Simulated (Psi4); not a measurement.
# CH7BGe (SMILES C[BH][GeH3]) at CCSD/def2-SVP

What is the vertical ionisation energy of CH7BGe at CCSD/def2-SVP? Input form: a Python script.

Program for the calculation: Psi4 1.11.

2 further runs of the same task are left out: 2 set aside as unsound or not needed.

## 1. The structure to begin with

CH7BGe has 10 atoms, charge 0, and is taken as a singlet. SMILES: `C[BH][GeH3]`. The shape is that of a PBE0-D4/def2-TZVP optimisation.

Bond lengths: C1–B2 1.548 Å, B2–Ge3 2.066 Å, C1–H4 1.093 Å, C1–H5 1.106 Å, C1–H6 1.091 Å, B2–H7 1.200 Å, Ge3–H8 1.544 Å, Ge3–H9 1.542 Å, Ge3–H10 1.542 Å. Some angles: C1–B2–Ge3 123.5°, C1–B2–H7 119.3°, Ge3–B2–H7 117.1°, B2–C1–H4 114.7°, B2–C1–H5 102.9°, B2–C1–H6 116.2°, B2–Ge3–H8 109.4°, B2–Ge3–H9 113.8°, B2–Ge3–H10 112.1°, H4–C1–H5 105.3°.

## 2. A single-point energy at CCSD/def2-SVP

run.py reads:

```python
import psi4

psi4.set_memory(1600000000)
psi4.set_num_threads(1)
psi4.core.set_output_file('ch7bge.out', False)

geom = psi4.geometry("""
0 1
C     -2.28902525     1.60248775    -1.09547423
B     -0.02626719    -0.23243631    -1.36003589
Ge     2.10005264    -1.48267912     1.66598255
H     -3.72767375     1.41446000    -2.56435835
H     -1.41219233     3.47199381    -1.41653870
H     -3.16925968     1.69829687     0.76685086
H      0.61605072    -0.91028107    -3.42607346
H      1.73552447    -4.36035406     1.98099990
H      1.37798829    -0.24358570     4.20275090
H      4.95202731    -1.05503410     1.25118767
units au
symmetry c1
""")

psi4.set_options({
    'basis': 'def2-SVP',
    'reference': 'rhf',
    'puream': True,
    'e_convergence': 1e-09,
    'd_convergence': 1e-08,
    'scf_type': 'pk',
    'num_frozen_docc': 11,
})

e_tot, wfn = psi4.energy('ccsd', molecule=geom, return_wfn=True)
print('E =', round(e_tot, 9))
```

Started as:

```bash
python run.py
```

ch7bge.out:

```text
[...]
  Running in c1 symmetry.
[...]
  Nuclear repulsion =  160.491316113330925
[...]
  Multiplicity = 1
[...]
  Nalpha       = 25
  Nbeta        = 25
[...]
    Number of basis functions: 95
[...]
   @RHF iter   1: -2140.42543644694206   -3.26770e+00   2.25458e-02 ADIIS/DIIS
[...]
   @RHF iter  12: -2141.65716891835018   -2.63753e-11   6.97276e-09 DIIS
[...]
    Orbital Energies [Eh]
    ---------------------
    Doubly Occupied:
       1A   -405.175937     2A    -52.104492     3A    -46.205628
       4A    -46.205516     5A    -46.205236     6A    -11.215593
       7A     -7.617846     8A     -7.160455     9A     -5.138803
      10A     -5.138539    11A     -5.137466    12A     -1.612588
      13A     -1.612485    14A     -1.609958    15A     -1.608370
      16A     -1.608151    17A     -0.953717    18A     -0.734115
      19A     -0.632126    20A     -0.571364    21A     -0.554233
      22A     -0.492998    23A     -0.457620    24A     -0.449494
      25A     -0.393166
[...]
  @RHF Final Energy: -2141.65716891835018
   => Energetics <=
    Nuclear Repulsion Energy =            160.4913161133309245
    One-Electron Energy =               -3303.1051777972816126
    Two-Electron Energy =                1000.9566927656010193
    Total Energy =                      -2141.6571689183497256
[...]
 Multipole Moments:
 ------------------------------------------------------------------------------------
     Multipole            Electronic (a.u.)      Nuclear  (a.u.)        Total (a.u.)
 ------------------------------------------------------------------------------------
 L = 1.  Multiply by 2.5417464519 to convert [e a0] to [Debye]
 Dipole X            :          7.4222371           -7.7694069           -0.3471698
 Dipole Y            :         -5.3923998            5.6994566            0.3070569
 Dipole Z            :          5.0713972           -5.3471853           -0.2757881
 Magnitude           :                                                    0.5393235
[...]
      * MP2 total energy                      = -2142.124281440370396
[...]
      * CCSD total energy                     = -2142.166866126521199
```

Standard output:

```text
E = -2142.166866127
```

It took 45 s on 1 thread of Intel Xeon Platinum 8259CL at 2.50GHz (Skylake/Cascade Lake), shared host; peak memory 0.67 GiB.

## 3. The doublet cation

ch7bge.xyz reads:

```xyz
10
CH7BGe
C     -1.211300     0.848000    -0.579700
B     -0.013900    -0.123000    -0.719700
Ge     1.111300    -0.784600     0.881600
H     -1.972600     0.748500    -1.357000
H     -0.747300     1.837300    -0.749600
H     -1.677100     0.898700     0.405800
H      0.326000    -0.481700    -1.813000
H      0.918400    -2.307400     1.048300
H      0.729200    -0.128900     2.224000
H      2.620500    -0.558300     0.662100
```

ch7bge.py reads:

```python
import psi4

psi4.set_memory('1600 MB')
psi4.set_num_threads(1)
psi4.set_output_file('psi4.out', False)

with open('ch7bge.xyz') as f:
    atoms = ''.join(f.readlines()[2:])
m = psi4.geometry('1 2\n' + atoms + 'symmetry c1')

options = {'basis': 'def2-SVP', 'reference': 'uhf', 'puream': True, 'e_convergence': 1e-09, 'd_convergence': 1e-08, 'scf_type': 'pk', 'num_frozen_docc': 11, 'maxiter': 100}
psi4.set_options(options)

e = psi4.energy('ccsd')
print(f'total energy {e:.8f} hartree = {e * 27.211386:.5f} eV')
for k, v in sorted(psi4.core.scalar_variables().items()):
    print(f'{k:45s} {v:18.10f}')
```

Started as:

```bash
python ch7bge.py
```

psi4.out:

```text
[...]
  Running in c1 symmetry.
[...]
  Nuclear repulsion =  160.491315919786956
[...]
  Multiplicity = 2
[...]
  Nalpha       = 25
  Nbeta        = 24
[...]
    Number of basis functions: 95
[...]
   @UHF iter   1: -2140.06503226816903   -2.90729e+00   2.23734e-02 DIIS/ADIIS
[...]
   @UHF iter  20: -2141.30863683734560   -1.81899e-12   6.92023e-09 DIIS
[...]
   @S^2 Observed:                7.581823829E-01
[...]
    Orbital Energies [Eh]
    ---------------------
    Alpha Occupied:
       1A   -405.442111     2A    -52.370288     3A    -46.473410
       4A    -46.470410     5A    -46.470298     6A    -11.426034
       7A     -7.907110     8A     -7.427515     9A     -5.412591
      10A     -5.401448    11A     -5.401118    12A     -1.884915
      13A     -1.878652    14A     -1.878409    15A     -1.870835
      16A     -1.870817    17A     -1.173299    18A     -1.013662
      19A     -0.879430    20A     -0.795500    21A     -0.758524
      22A     -0.728694    23A     -0.688863    24A     -0.687334
      25A     -0.677678
    Alpha Virtual:
[...]
  @UHF Final Energy: -2141.30863683734560
   => Energetics <=
    Nuclear Repulsion Energy =            160.4913159197869561
    One-Electron Energy =               -3290.5671077933320703
    Two-Electron Energy =                 988.7671550361998243
    Total Energy =                      -2141.3086368373456025
  UHF NO Occupations:
  HONO-2 :   23  A 1.9986387
  HONO-1 :   24  A 1.9981407
[...]
 Multipole Moments:
 ------------------------------------------------------------------------------------
     Multipole            Electronic (a.u.)      Nuclear  (a.u.)        Total (a.u.)
 ------------------------------------------------------------------------------------
 L = 1.  Multiply by 2.5417464519 to convert [e a0] to [Debye]
 Dipole X            :          7.0658301           -7.7694069           -0.7035767
 Dipole Y            :         -5.1915751            5.6994566            0.5078815
 Dipole Z            :          4.4364914           -5.3471853           -0.9106939
 Magnitude           :                                                    1.2579059
[...]
      * MP2 total energy                      = -2141.754296049232835
[...]
      * CCSD total energy                     = -2141.797750357390669
```

Standard output:

```text
total energy -2141.79775036 hartree = -58281.28532 eV
CC D1 DIAGNOSTIC                                    0.0000000000
CC D2 DIAGNOSTIC                                    0.0000000000
CC NEW D1 DIAGNOSTIC                                0.0000000000
CC T1 DIAGNOSTIC                                    0.0207788781
CCSD CORRELATION ENERGY                            -0.4891135200
CCSD DOUBLES ENERGY                                -0.4891135200
CCSD ITERATIONS                                    22.0000000000
CCSD OPPOSITE-SPIN CORRELATION ENERGY              -0.3876551784
CCSD SAME-SPIN CORRELATION ENERGY                  -0.1014583417
CCSD SINGLES ENERGY                                 0.0000000000
CCSD TOTAL ENERGY                               -2141.7977503574
CURRENT CORRELATION ENERGY                         -0.4891135200
CURRENT ENERGY                                  -2141.7977503574
CURRENT REFERENCE ENERGY                        -2141.3086368373
DD SOLVATION ENERGY                                 0.0000000000
HF KINETIC ENERGY                                2140.8822481960
HF POTENTIAL ENERGY                             -4282.1908850333
HF TOTAL ENERGY                                 -2141.3086368373
HF VIRIAL RATIO                                     2.0001991649
MP2 CORRELATION ENERGY                             -0.4456592119
MP2 DOUBLES ENERGY                                 -0.4456592119
MP2 OPPOSITE-SPIN CORRELATION ENERGY               -0.3389812973
MP2 SAME-SPIN CORRELATION ENERGY                   -0.1066779145
MP2 SINGLES ENERGY                                 -0.0000000000
MP2 TOTAL ENERGY                                -2141.7542960492
NUCLEAR REPULSION ENERGY                          160.4913159198
ONE-ELECTRON ENERGY                             -3290.5671077933
PCM POLARIZATION ENERGY                             0.0000000000
PE ENERGY                                           0.0000000000
SCF ITERATION ENERGY                            -2141.3086368373
SCF ITERATIONS                                     20.0000000000
SCF TOTAL ENERGY                                -2141.3086368373
TWO-ELECTRON ENERGY                               988.7671550362
```

It took 2.4 min on 1 thread of Intel Xeon Platinum 8259CL at 2.50GHz (Skylake/Cascade Lake), shared host; peak memory 0.67 GiB.

## 4. What came out

At CCSD/def2-SVP, 11 core orbitals frozen:

| quantity | value |
| --- | --- |
| singlet CH7BGe: total energy | -2142.16687 Eh |
| singlet CH7BGe: HOMO energy (Hartree–Fock orbitals) | -10.70 eV |
| singlet CH7BGe: LUMO energy (Hartree–Fock orbitals) | 1.90 eV |
| singlet CH7BGe: HOMO–LUMO gap (Hartree–Fock orbitals) | 12.60 eV |
| singlet CH7BGe: correlation energy (11 core orbitals frozen) | -509.7 mEh |
| singlet CH7BGe: T1 diagnostic | 0.010 |
| doublet cation: total energy | -2141.79775 Eh |
| doublet cation: HOMO energy (Hartree–Fock orbitals) (highest over α and β) | -18.00 eV |
| doublet cation: LUMO energy (Hartree–Fock orbitals) (lowest over α and β) | -8.31 eV |
| doublet cation: correlation energy (11 core orbitals frozen) | -489.1 mEh |
| doublet cation: ⟨S²⟩ of the reference determinant | 0.758 |
| doublet cation: T1 diagnostic | 0.021 |
| vertical ionisation energy (to the doublet cation) | 10.044 eV |

In words: Removing an electron at fixed nuclei costs 10.04 eV (969 kJ/mol).
